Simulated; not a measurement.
# CuSe2: one candidate structure

Aim: relax CuSe2 from this start, 2H molybdenite type (P6_3/mmc, No. 194), and see where it ends.

Program: an electronic-structure code. Level of theory: DFT PBE, scalar-relativistic, plane waves, PAW. These are calculated values, not measurements.

## (1) The structure to begin with

It takes space group P6_3/mmc (No. 194, hexagonal). Conventional cell: a = 3.231 Å, b = 3.231 Å, c = 12.568 Å, α = 90.00°, β = 90.00°, γ = 120.00°. Cu (site symmetry -6m2) has 6 Se at 2.42 Å as nearest neighbours. Se (site symmetry 3m) has 3 Cu at 2.42 Å as nearest neighbours.

As a file:

```cif
data_structure
_symmetry_space_group_name_H-M 'P6_3/mmc'
_symmetry_Int_Tables_number 194
_cell_length_a 3.2313
_cell_length_b 3.2313
_cell_length_c 12.5684
_cell_angle_alpha 90.000
_cell_angle_beta 90.000
_cell_angle_gamma 120.000
_cell_volume 113.65
loop_
_atom_site_label
_atom_site_type_symbol
_atom_site_symmetry_multiplicity
_atom_site_Wyckoff_symbol
_atom_site_fract_x
_atom_site_fract_y
_atom_site_fract_z
_atom_site_occupancy
Cu1 Cu 2 c 0.33333 0.66667 0.25000 1
Se1 Se 4 f 0.33333 0.66667 0.62750 1
```

## (2) A first look at the start

The input, input.yaml:

```yaml
crystal:
  lattice:
    - [3.2312943946, 0.0, 0.0]
    - [-1.6156471973, 2.7983830329, 0.0]
    - [0.0, 0.0, 12.56841014]
  atoms:
    - { symbol: Cu, position: [0.3333333333, 0.6666666667, 0.25], spin: 1.0 }
    - { symbol: Cu, position: [0.6666666667, 0.3333333333, 0.75], spin: 1.0 }
    - { symbol: Se, position: [0.3333333333, 0.6666666667, 0.6275] }
    - { symbol: Se, position: [0.6666666667, 0.3333333333, 0.1275] }
    - { symbol: Se, position: [0.3333333333, 0.6666666667, 0.8725] }
    - { symbol: Se, position: [0.6666666667, 0.3333333333, 0.3725] }
basis:
  ecutwfc: 420
kpoints:
  mp_grid: { grid: [6, 6, 2] }
hamiltonian:
  xc: pbe
scf:
  occupations: { method: gaussian, width: 0.1 }
  lower_state_search: "off"
output:
  forces: true
  stress: true
  eigenvalues: true
  populations: true
magnetization:
  spin_polarized: true
```

On the command line:

```bash
> dft run input.yaml --threads 1 --pin off --max-ram 2560MiB --backend cpu --events-out ev --progress --plain --runs-dir out
```

Output, shortened:

```text
Warning: RAYON_NUM_THREADS=1 ignored (pool sized by the plan → 1); use --threads N
[...]
Pseudopotentials: kind: paw
Pseudopotential: Cu, paw, valence charge 19, recommended cutoff 420 eV (normal), Cu.paw
Pseudopotential: Se, paw, valence charge 16, recommended cutoff 420 eV (normal), Se.paw
Functional definition: PBE
[...]
Crystal: 6 atoms, lattice volume = 113.649 Å³
Basis set: ecut = 420 eV, 2275 PW (Γ), exchange–correlation on 48×48×180 points (8 copies of the dense FFT grid, shifted against one another)
Bands: 63, of which v1, the nominal top of the filled ones, is band 51 counted from 1 (50 counted from 0)
Symmetry: 24 space group operations
Space group: P63/mmc (ITA 194), of the structure as read, at distance tolerance 4.8e-5 Å
Magnetic group: BNS 194.263 (UNI 1493), of the structure as read, at distance tolerance 4.8e-5 Å
k-points: 14 of 72
[...]
WARN: the starting moments were not kept: the SCF closed with an absolute magnetisation of 2.2e-5 μB, where they sum to 2 μB in size (2 sites). That is at most 0.1 of that sum. Measured as dr2_m measures the in/out step, that magnetisation stands 2.8e-11 eV from none, at or under the [...]
--- Forces (eV/Å), atoms counted from 1 ---
  atom   1  Cu     0.00000000    -0.00000000     0.00000000
  atom   2  Cu    -0.00000000     0.00000000     0.00000000
  atom   3  Se     0.00000000     0.00000000    -0.61615255
  atom   4  Se     0.00000000    -0.00000000    -0.61615255
  atom   5  Se    -0.00000000     0.00000000     0.61615255
  atom   6  Se     0.00000000    -0.00000000     0.61615255
[...]
--- Stress (GPa, compression-positive) ---
        9.983924       0.000000       0.000000
       -0.000000       9.983924       0.000000
        0.000000       0.000000       5.755225
  P = ⅓ Tr σ = 8.5744 GPa (85.744 kbar)
--- Band table (eV; the first three rows and the last of 28) ---
[...]
--- Löwdin populations: 6 sites ---
  site symbol       q [e]    m [muB]
     0     Cu     18.2292    -0.0000
     1     Cu     18.2292    -0.0000
     2     Se     16.2608    -0.0000
     3     Se     16.2608    -0.0000
     4     Se     16.2608    -0.0000
     5     Se     16.2608    -0.0000
  spilling = 0.004887 (of n_electrons = 102.000000)
```

Run time: 23 s. Hardware: 1 thread of Arm Neoverse V1, shared host; peak memory 0.48 GiB.

By site:

| atom | Löwdin electrons |
| --- | --- |
| Cu1 | 18.23 |
| Cu2 | 18.23 |
| Se3 | 16.26 |
| Se4 | 16.26 |
| Se5 | 16.26 |
| Se6 | 16.26 |

The Löwdin counts miss 0.50 of the 102 electrons, which the atomic orbitals do not span, so they are no charges.

The probe gives pressure 8.6 GPa, largest force 0.62 eV/Å, gap on this mesh none (metal). With stress or forces this large, a rough relaxation on a coarse mesh goes ahead of the careful one.

(Part 1 of 3 ends here.)
